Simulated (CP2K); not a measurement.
**C2H9NSSi (SMILES C[Si](C)(N)S) at GFN1-xTB**

What is the vertical electron affinity of C2H9NSSi at GFN1-xTB? 

Program for the calculation: CP2K 2026.2.

5 further runs of the same task are left out: 2 that didn't finish, 3 set aside as unsound or not needed.

## 1. Starting point

The species is C2H9NSSi (14 atoms), meant as a singlet with charge 0. SMILES: `C[Si](C)(N)S`. Geometry: a rough force-field guess. This is one conformer, not always the lowest.

Bond lengths: C1–Si2 1.792 Å, Si2–C3 1.826 Å, Si2–N4 1.742 Å, Si2–S5 2.153 Å, C1–H6 1.103 Å, C1–H7 1.069 Å, C1–H8 1.156 Å, C3–H9 1.144 Å, C3–H10 1.126 Å, C3–H11 1.076 Å, N4–H12 1.027 Å, N4–H13 0.921 Å, S5–H14 1.332 Å. Some angles: C1–Si2–C3 110.5°, C1–Si2–N4 114.4°, C1–Si2–S5 110.1°, C3–Si2–N4 110.1°, C3–Si2–S5 108.5°, N4–Si2–S5 102.8°, Si2–C1–H6 114.2°, Si2–C1–H7 114.0°, Si2–C1–H8 109.6°, Si2–C3–H9 111.7°.

## 2. Energy and gradient at GFN1-xTB

molecule.inp

```
&GLOBAL
   PROJECT_NAME molecule
   RUN_TYPE ENERGY_FORCE
   PRINT_LEVEL MEDIUM
&END

&FORCE_EVAL
   METHOD QUICKSTEP
   &DFT
      # Quickstep
      &QS
         METHOD XTB
         EPS_DEFAULT 1.0E-10
         &XTB
            GFN_TYPE 1
            CHECK_ATOMIC_CHARGES F
         &END
      &END
      &POISSON
         PERIODIC NONE
         POISSON_SOLVER ANALYTIC
      &END
      &SCF
         SCF_GUESS ATOMIC
         EPS_SCF 1.0E-07
         MAX_SCF 50
         &OT
            MINIMIZER DIIS
            PRECONDITIONER FULL_ALL
         &END
         &OUTER_SCF
            EPS_SCF 1.0E-07
            MAX_SCF 8
         &END
      &END
      &PRINT
         &MOMENTS
            PERIODIC F
            REFERENCE COM
            MAX_MOMENT 1
         &END
         &MO_CUBES
            NLUMO 1
            NHOMO -1
            WRITE_CUBE F
         &END
         &HIRSHFELD OFF
         &END
      &END
   &END
   # structure
   &SUBSYS
      # box in angstrom
      &CELL
         ABC 14.1 14 14.3
         PERIODIC NONE
      &END
      &COORD
         C     -1.688400     0.234600     0.000700
         Si     0.094200     0.230200    -0.181500
         C      0.821000    -1.215900     0.663200
         N      0.876800     1.691600     0.354200
         S      0.624500     0.142700    -2.266800
         H     -2.035700     0.375200     1.037700
         H     -2.170300    -0.625900    -0.410600
         H     -2.131300     1.150400    -0.548800
         H      0.649800    -1.175700     1.793700
         H      1.943300    -1.236700     0.575400
         H      0.447200    -2.160000     0.308300
         H      1.023300     1.651700     1.370100
         H      1.646200     1.841200    -0.129400
         H     -0.113500    -0.932500    -2.537400
      &END
      &TOPOLOGY
         &CENTER_COORDINATES
         &END
      &END
   &END
   &PRINT
      &FORCES ON
      &END
   &END
&END
```

Command:

```
$ OMP_NUM_THREADS=1 cp2k.psmp -i molecule.inp > molecule.out 2>&1
```

The log of the run:

```text
CP2K| version string:                                       CP2K version 2026.2
[...]
 GLOBAL| Method name                                                        CP2K
[...]
 GLOBAL| Run type                                                   ENERGY_FORCE
[...]
                             - Atoms:                                         14
[...]
                             - Spherical basis functions:                     48
[...]
 Number of electrons:                                                         32
[...]
     1 OT DIIS     0.15E+00    0.0     0.04185060       -17.8337402029 -1.78E+01
[...]
    11 OT DIIS     0.15E+00    0.0     0.00000008       -17.8897791537 -1.75E-11
  *** SCF run converged in    11 steps ***
[...]
 TB_DIPOLE| Moment [Debye]         -0.14288612      -0.80702686       0.74286630
 TB_DIPOLE| Derivative [a.u.]       0.00000000       0.00000000       0.00000000
[...]
 ENERGY| Total FORCE_EVAL ( QS ) energy [hartree]            -17.889779153687599
 FORCES| Atomic forces [hartree/bohr]
 FORCES|   Atom     x               y               z               |f|
 FORCES|      1 -5.07193873E-02  4.46069401E-02  4.75369317E-03   6.77113946E-02
 FORCES|      2  3.85419741E-02  2.36347557E-02 -4.63598828E-02   6.47558814E-02
 FORCES|      3  3.04932329E-02 -1.58617746E-02  4.63555371E-02   5.77084826E-02
 FORCES|      4 -8.60600997E-02 -3.51390516E-02  6.14962918E-02   1.11458008E-01
 FORCES|      5 -5.64910004E-03 -1.36666042E-03  1.06618378E-02   1.21430999E-02
 FORCES|      6 -1.70719168E-03 -4.50693769E-03 -3.41598105E-03   5.90727664E-03
 FORCES|      7 -1.05233725E-02 -1.22154326E-02 -3.91548844E-03   1.65918418E-02
 FORCES|      8  7.47343654E-03 -2.33412807E-02  1.15612210E-02   2.70985141E-02
 FORCES|      9  1.93718601E-03 -5.05236201E-03 -2.30415543E-02   2.36683813E-02
 FORCES|     10 -1.58107388E-02 -3.00163073E-03 -2.80017188E-04   1.60955788E-02
 FORCES|     11 -1.40821763E-03 -1.23426172E-02  7.46741728E-05   1.24229164E-02
 FORCES|     12  3.79221011E-03  1.23371323E-02 -1.30509471E-02   1.83551875E-02
 FORCES|     13  8.70335424E-02  2.86773453E-02 -4.43708377E-02   1.01813550E-01
[...]
```

Wall time 1.1 s (1 thread of Intel Xeon 6975P-C (Granite Rapids), shared host); peak memory 0.2 GiB.

## 3. The doublet anion, same level

molecule.inp

```
&GLOBAL
 PROJECT molecule
 RUN_TYPE ENERGY_FORCE
 PRINT_LEVEL MEDIUM
&END
&FORCE_EVAL
 METHOD Quickstep
 &DFT
  CHARGE -1
  MULTIPLICITY 2
  SPIN_POLARIZED T
  ! Quickstep
  &QS
   METHOD XTB
   EPS_DEFAULT 1.0E-10
   &XTB
    GFN_TYPE 1
    CHECK_ATOMIC_CHARGES F
   &END
  &END
  ! cluster boundary conditions
  &POISSON
   PERIODIC NONE
   POISSON_SOLVER ANALYTIC
  &END
  &SCF
   SCF_GUESS ATOMIC
   EPS_SCF 1.0E-07
   MAX_SCF 50
   &OT
    MINIMIZER DIIS
    PRECONDITIONER FULL_ALL
   &END
   &OUTER_SCF
    EPS_SCF 1.0E-07
    MAX_SCF 5
   &END
  &END
  &PRINT
   &MOMENTS
    PERIODIC F
    REFERENCE COM
    MAX_MOMENT 1
   &END
   &MO_CUBES
    NLUMO 1
    NHOMO -1
    WRITE_CUBE F
   &END
   &HIRSHFELD OFF
   &END
  &END
 &END
 &SUBSYS
  ! box in angstrom
  &CELL
   ABC 14.1 14 14.3
   PERIODIC NONE
  &END
  &COORD
   C     -1.688400     0.234600     0.000700
   Si     0.094200     0.230200    -0.181500
   C      0.821000    -1.215900     0.663200
   N      0.876800     1.691600     0.354200
   S      0.624500     0.142700    -2.266800
   H     -2.035700     0.375200     1.037700
   H     -2.170300    -0.625900    -0.410600
   H     -2.131300     1.150400    -0.548800
   H      0.649800    -1.175700     1.793700
   H      1.943300    -1.236700     0.575400
   H      0.447200    -2.160000     0.308300
   H      1.023300     1.651700     1.370100
   H      1.646200     1.841200    -0.129400
   H     -0.113500    -0.932500    -2.537400
  &END
  &TOPOLOGY
   &CENTER_COORDINATES
   &END
  &END
 &END
 ! extra output
 &PRINT
  &FORCES ON
  &END
 &END
&END
```

Command:

```
$ OMP_NUM_THREADS=1 cp2k.psmp molecule.inp > molecule.out
```

The log of the run:

```text
CP2K| version string:                                       CP2K version 2026.2
[...]
 GLOBAL| Method name                                                        CP2K
[...]
 GLOBAL| Run type                                                   ENERGY_FORCE
[...]
                             - Atoms:                                         14
[...]
                             - Spherical basis functions:                     48
[...]
 Number of electrons:                                                         17
[...]
     1 OT DIIS     0.15E+00    0.0     0.02790455       -17.7696941432 -1.78E+01
[...]
    45 OT DIIS     0.15E+00    0.0     0.00000009       -17.9346879355 -1.47E-11
  *** SCF run converged in    45 steps ***
[...]
 TB_DIPOLE| Moment [Debye]          0.87716036       0.20493243      -1.03378762
 TB_DIPOLE| Derivative [a.u.]       0.00000000       0.00000000       0.00000000
[...]
 ENERGY| Total FORCE_EVAL ( QS ) energy [hartree]            -17.934687935529986
 FORCES| Atomic forces [hartree/bohr]
 FORCES|   Atom     x               y               z               |f|
 FORCES|      1 -6.51417948E-02  4.42299927E-02  8.50655653E-03   7.91966362E-02
 FORCES|      2  1.77755976E-02  3.10384393E-03 -1.87931779E-02   2.60535843E-02
 FORCES|      3  3.40133820E-02 -2.74476323E-02  5.47724045E-02   7.00735254E-02
 FORCES|      4 -7.07669156E-02 -9.22332774E-03  4.87141174E-02   8.64065469E-02
 FORCES|      5  1.26028372E-02  7.28945255E-03 -2.76276453E-02   3.12290636E-02
 FORCES|      6 -7.78025699E-03 -3.05684795E-03  1.20122952E-04   8.36009256E-03
 FORCES|      7 -1.24024294E-02 -1.01068324E-02 -4.82488911E-03   1.67107112E-02
 FORCES|      8  6.81100175E-03 -2.37608050E-02  1.04218620E-02   2.68250034E-02
 FORCES|      9  4.94934009E-03 -7.57640141E-03 -2.13160189E-02   2.31575147E-02
 FORCES|     10 -1.45559092E-02 -2.90134096E-03 -4.82286321E-04   1.48500799E-02
 FORCES|     11  2.68490204E-04 -1.51125527E-02 -2.61530425E-04   1.51172000E-02
 FORCES|     12  2.82390095E-03  9.03170832E-03 -9.74378813E-03   1.35826205E-02
 FORCES|     13  8.83742852E-02  2.96323721E-02 -4.41256029E-02   1.03126915E-01
[...]
```

Run time: 1.6 s. Hardware: 1 thread of Intel Xeon 6975P-C (Granite Rapids), shared host; peak memory 0.2 GiB.

## 4. What came out

At GFN1-xTB:

| quantity | value |
| --- | --- |
| singlet C2H9NSSi: total energy | -17.88978 Eh |
| singlet C2H9NSSi: dipole moment (from atomic charges alone) | 1.11 D |
| singlet C2H9NSSi: HOMO energy | -10.78 eV |
| singlet C2H9NSSi: dispersion energy | -15.46 kJ/mol |
| singlet C2H9NSSi: largest force on an atom | 5.731 eV/Å |
| doublet anion: total energy | -17.93469 Eh |
| doublet anion: HOMO energy (highest over α and β) | 1.31 eV |
| doublet anion: dispersion energy | -15.46 kJ/mol |
| doublet anion: largest force on an atom | 5.303 eV/Å |
| vertical electron affinity (to the doublet anion) | 1.222 eV |

What this shows: The largest force (singlet C2H9NSSi) is 5.73 eV/Å: the shape isn't a stationary point for this species at this level. A minimal valence basis can't be trusted even for the sign of an electron affinity. No empirical shift is applied, and without it xTB methods put this difference several eV too high. The dipole (singlet C2H9NSSi) comes from point charges on the atoms alone, without atomic dipoles, so it is partial. The HOMO (doublet anion) lies at positive energy, 1.31 eV: the electron is unbound at this level or held by a compact basis; values depend on the basis.
